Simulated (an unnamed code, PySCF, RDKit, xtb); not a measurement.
# Isomers of SnH2Br2O2, a sample narrowed down, part 2 of 2

A sample of isomers of SnH2Br2O2 is drawn. Aim: find which of them has the lowest free energy at 298.15 K, then its properties. The sample is small against all isomers, and the most stable one of this formula need not be in it. One structure proposed beforehand is put among the starts (marked given), to see whether the search confirms or beats it.

xtb, the unnamed code and PySCF; isolated molecules. Earlier steps stand in the parts before.

## Step 13: Density, orbitals and dipole (PBE0/def2-SVPD)

input.yaml reads:

```yaml
crystal:
  periodic: [false, false, false]
  atoms:
    - {symbol: Br, position_ang: [-1.369410, -0.793060, -2.174308]}
    - {symbol: Br, position_ang: [0.691239, 2.413643, -0.954614]}
    - {symbol: O, position_ang: [-0.878562, 0.037447, 1.372794]}
    - {symbol: O, position_ang: [1.632385, -1.007259, -0.107301]}
    - {symbol: Sn, position_ang: [0.042495, 0.108236, -0.362466]}
    - {symbol: H, position_ang: [-1.701023, 0.542766, 1.391121]}
    - {symbol: H, position_ang: [1.644077, -1.369774, 0.789273]}
basis:
  gaussian: {orbitals: def2-SVPD}
total_charge: 0
hamiltonian: {xc: pbe0}
output: {forces: true, orbitals: {seedname: orbitals}}
```

Launch:

```sh
$ dft run input.yaml --threads 2 --pin off --max-ram 6090MiB --events-out events.jsonl --progress --plain --runs-dir runs
```

Standard output, cut to the lines that bear on the results:

```text
Warning: RAYON_NUM_THREADS=2 ignored (pool sized by the plan → 2); use --threads N
Functional definition: PBE0
  name "PBE0"
[...]
1812 factors; integrals over basis functions are off by at most 1.2e-3 eV
[...]
mean field -150014.07372809 eV, -5512.9155263159 hartree, gradient 5.8e-5 eV, S^2 0.000000; 0 other end points of the search recorded, 0 dependent functions left out
[...]
reference -150014.07377477 eV, -5512.9155280314 hartree; 55, 55 occupied and 121, 121 virtual orbitals, 1812 factors
Total energy: -150014.07377477 eV, -5512.9155280314 hartree
Atom 0 at    -1.369410    -0.793060    -2.174308 Å, force    -0.022711    -0.015706    -0.027605 eV/Å
Atom 1 at     0.691239     2.413643    -0.954614 Å, force     0.011636     0.036768    -0.008027 eV/Å
Atom 2 at    -0.878562     0.037447     1.372794 Å, force    -0.157371     0.067244     0.080429 eV/Å
Atom 3 at     1.632385    -1.007259    -0.107301 Å, force     0.067307    -0.105680     0.162470 eV/Å
Atom 4 at     0.042495     0.108236    -0.362466 Å, force    -0.027987     0.090307    -0.189758 eV/Å
Atom 5 at    -1.701023     0.542766     1.391121 Å, force     0.072919    -0.069564     0.065466 eV/Å
Atom 6 at     1.644077    -1.369774     0.789273 Å, force     0.056207    -0.003369    -0.082975 eV/Å
Dipole moment:    -0.240532     0.063819     0.219024 e Å
```

Wall time 11 s (2 threads of Arm Neoverse V2, shared host); peak memory 0.67 GiB.

## Step 14: Electronic excitations (TD-CAM-B3LYP/def2-SVPD)

An in-house driver calls PySCF's response routines at TD-CAM-B3LYP/def2-SVPD; it has no typed input.

Standard output:

```text
coarse grid: 38000 points
cycle   1  E = -5511.9535441017  dE = -2.347e+01  |g| = 2.877e+00  |ddm| = 1.078e+01
cycle   2  E = -5508.2835557351  dE =  3.670e+00  |g| = 4.428e+00  |ddm| = 2.434e+01
cycle   3  E = -5513.6472481314  dE = -5.364e+00  |g| = 9.774e-01  |ddm| = 2.258e+01
cycle   4  E = -5513.7826400181  dE = -1.354e-01  |g| = 5.835e-01  |ddm| = 1.521e+00
cycle   5  E = -5513.8463901053  dE = -6.375e-02  |g| = 5.930e-02  |ddm| = 5.939e-01
cycle   6  E = -5513.8472418121  dE = -8.517e-04  |g| = 3.201e-02  |ddm| = 9.330e-02
cycle   7  E = -5513.8474240081  dE = -1.822e-04  |g| = 1.392e-02  |ddm| = 4.110e-02
cycle   8  E = -5513.8474695655  dE = -4.556e-05  |g| = 2.230e-03  |ddm| = 1.786e-02
cycle   9  E = -5513.8474725600  dE = -2.995e-06  |g| = 7.771e-04  |ddm| = 7.375e-03
final grid: 73352 points
cycle  10  E = -5513.8473811487  dE = -2.724e-07  |g| = 7.294e-04  |ddm| = 2.646e-03
cycle  11  E = -5513.8473810991  dE =  4.958e-08  |g| = 9.542e-04  |ddm| = 1.636e-03
cycle  12  E = -5513.8473812773  dE = -1.782e-07  |g| = 1.210e-04  |ddm| = 9.366e-04
cycle  13  E = -5513.8473812812  dE = -3.847e-09  |g| = 3.130e-05  |ddm| = 1.806e-04
cycle  14  E = -5513.8473812823  dE = -1.097e-09  |g| = 2.173e-05  |ddm| = 1.552e-04
cycle  15  E = -5513.8473812824  dE = -1.273e-10  |g| = 5.083e-06  |ddm| = 4.416e-05
converged SCF energy = -5513.8473812824

Static polarisability (au): isotropic 90.483, principal 76.570 89.100 105.780

Singlet excitations
state   eV       nm        f      main configurations
  1   4.7578    260.6   0.01067   H->L 0.94
  2   4.8660    254.8   0.00006   H-1->L 0.96
  3   5.1132    242.5   0.03030   H-2->L 0.92
  4   5.1746    239.6   0.02707   H-3->L 0.92
  5   5.6354    220.0   0.01971   H-5->L 0.78, H-4->L 0.15
  6   5.7541    215.5   0.18751   H-4->L 0.70, H-5->L 0.16
  7   6.9150    179.3   0.07583   H-7->L 0.88
  8   6.9253    179.0   0.14170   H-6->L 0.85

Triplet excitations (Tamm-Dancoff, eV): 4.3283 4.4823 4.6136
```

The roots found:

```csv
excited state,energy (eV),strength
1,4.758,0.0107
2,4.866,0.0001
3,5.113,0.0303
4,5.175,0.0271
5,5.635,0.0197
6,5.754,0.1875
7,6.915,0.0758
8,6.925,0.1417
```

## Step 15: The cation at the same geometry (PBE0/def2-SVPD)

Edit input.yaml of step 13 so:

```diff
@@ -11,5 +11,9 @@
 basis:
-  gaussian: {orbitals: def2-SVPD}
-total_charge: 0
-hamiltonian: {xc: pbe0}
-output: {forces: true, orbitals: {seedname: orbitals}}
+  gaussian:
+    orbitals: def2-SVPD
+total_charge: 1
+magnetization:
+  spin_polarized: true
+  initial_magnetization: 1
+hamiltonian:
+  xc: {name: PBE0}
```

Launch:

```sh
$ dft run input.yaml --threads 2 --pin off --max-ram 6090MiB --events-out events.jsonl --progress --plain --runs-dir runs
```

Standard output, cut to the lines that bear on the results:

```text
Warning: RAYON_NUM_THREADS=2 ignored (pool sized by the plan → 2); use --threads N
[... 2 set-up lines as earlier in the session ...]
[...]
1812 factors; integrals over basis functions are off by at most 1.2e-3 eV
[...]
mean field -150003.28564428 eV, -5512.5190715486 hartree, gradient 2.4e-6 eV, S^2 0.755380; 9 other end points of the search recorded, 0 dependent functions left out
reference -150003.28570536 eV, -5512.5190737930 hartree; 55, 54 occupied and 121, 122 virtual orbitals, 1812 factors
Total energy: -150003.28570536 eV, -5512.5190737930 hartree
```

Run time: 87 s. Hardware: 2 threads of Arm Neoverse V2, shared host; peak memory 1.1 GiB.

Difference from the parent: 10.79 eV.

## Step 16: The anion at the same geometry (PBE0/def2-SVPD)

Edit input.yaml of step 15 so:

```diff
@@ -11,9 +11,6 @@
 basis:
-  gaussian:
-    orbitals: def2-SVPD
-total_charge: 1
-magnetization:
-  spin_polarized: true
-  initial_magnetization: 1
-hamiltonian:
-  xc: {name: PBE0}
+  gaussian: {orbitals: def2-SVPD}
+total_charge: -1
+magnetization: {spin_polarized: true, initial_magnetization: 1}
+hamiltonian: {xc: {name: PBE0}}
+scf: {lower_state_search: off}
```

Launch:

```sh
$ dft run input.yaml --threads 2 --pin off --max-ram 6090MiB --events-out events.jsonl --progress --plain --runs-dir runs
```

Standard output, cut to the lines that bear on the results:

```text
Warning: RAYON_NUM_THREADS=2 ignored (pool sized by the plan → 2); use --threads N
[... 2 set-up lines as earlier in the session ...]
[...]
1812 factors; integrals over basis functions are off by at most 1.2e-3 eV
[...]
mean field -150015.39306821 eV, -5512.9640111711 hartree, gradient 6.0e-6 eV, S^2 0.752221; 0 other end points of the search recorded, 0 dependent functions left out
reference -150015.39310820 eV, -5512.9640126409 hartree; 56, 55 occupied and 120, 121 virtual orbitals, 1812 factors
Total energy: -150015.39310820 eV, -5512.9640126409 hartree
Checks for a lower state left out: stability, starts, cluster_reference, orbital_swaps, neighbouring_geometries, increment
```

Run time: 9.6 s. Hardware: 2 threads of Arm Neoverse V2, shared host; peak memory 0.75 GiB.

Parent less the species with the added electron: 1.32 eV.

## Step 17: The triplet at the same geometry (PBE0/def2-SVPD)

Edit input.yaml of step 16 so:

```diff
@@ -11,6 +11,8 @@
 basis:
-  gaussian: {orbitals: def2-SVPD}
-total_charge: -1
-magnetization: {spin_polarized: true, initial_magnetization: 1}
-hamiltonian: {xc: {name: PBE0}}
-scf: {lower_state_search: off}
+  gaussian:
+    orbitals: def2-SVPD
+magnetization:
+  spin_polarized: true
+  initial_magnetization: 2
+hamiltonian:
+  xc: pbe0
```

Launch:

```sh
$ dft run input.yaml --threads 2 --pin off --max-ram 6090MiB --events-out events.jsonl --progress --plain --runs-dir runs
```

Standard output, cut to the lines that bear on the results:

```text
Warning: RAYON_NUM_THREADS=2 ignored (pool sized by the plan → 2); use --threads N
[... 2 set-up lines as earlier in the session ...]
[...]
1812 factors; integrals over basis functions are off by at most 1.2e-3 eV
[...]
mean field -150009.71781774 eV, -5512.7554495632 hartree, gradient 8.1e-6 eV, S^2 2.006598; 9 other end points of the search recorded, 0 dependent functions left out
reference -150009.71786244 eV, -5512.7554512060 hartree; 56, 54 occupied and 120, 122 virtual orbitals, 1812 factors
Total energy: -150009.71786244 eV, -5512.7554512060 hartree
```

Run time: 85 s. Hardware: 2 threads of Arm Neoverse V2, shared host; peak memory 1.1 GiB.

It lies 4.36 eV above the singlet.

## Step 18: Results

The summary covers parts 1 to 2.

| quantity | value |
| --- | --- |
| lowest structure found | [OH][Sn]([OH])([Br])[Br], singlet |
| next finalist | [OH][Sn@TB2]([OH])([Br])[Br], triplet, 68.1 kcal/mol higher in G |
| share at equilibrium, among the finalists | 100.0 % |
| funnel | 2 starts, 1 minima at GFN2-xTB from these starts (2 with those found later), 2 screening runs, 2 relaxed, 2 ranked |
| dipole moment (PBE0/def2-SVPD) | 1.59 D |
| HOMO energy (PBE0/def2-SVPD) | -8.84 eV |
| LUMO energy (PBE0/def2-SVPD) | -3.00 eV |
| HOMO–LUMO gap (PBE0/def2-SVPD) | 5.84 eV |
| lowest excitation (TD-CAM-B3LYP/def2-SVPD) | 4.76 eV (f = 0.011) |
| strongest of the states computed, same level | 5.75 eV (f = 0.188) |
| lowest triplet excitation, same level, Tamm-Dancoff | 4.33 eV |
| vertical ionisation energy | 10.79 eV |
| vertical electron affinity | 1.32 eV |
| vertical triplet less singlet | +4.36 eV |

In words: `[OH][Sn]([OH])([Br])[Br]` comes out lowest. Among the finalists first place is clear (68.1 kcal/mol); structures outside the list aren't covered. Spin-orbit coupling, which matters for elements this heavy, is left out. The structure proposed beforehand is the winner, but it had no rival of another bonding pattern. Lowest found is not proven lowest: the search is finite, and each finalist counts with one conformer. Only 1 drawn pattern was tried, so whole families of isomers are missing, and the result ranks this sample alone.
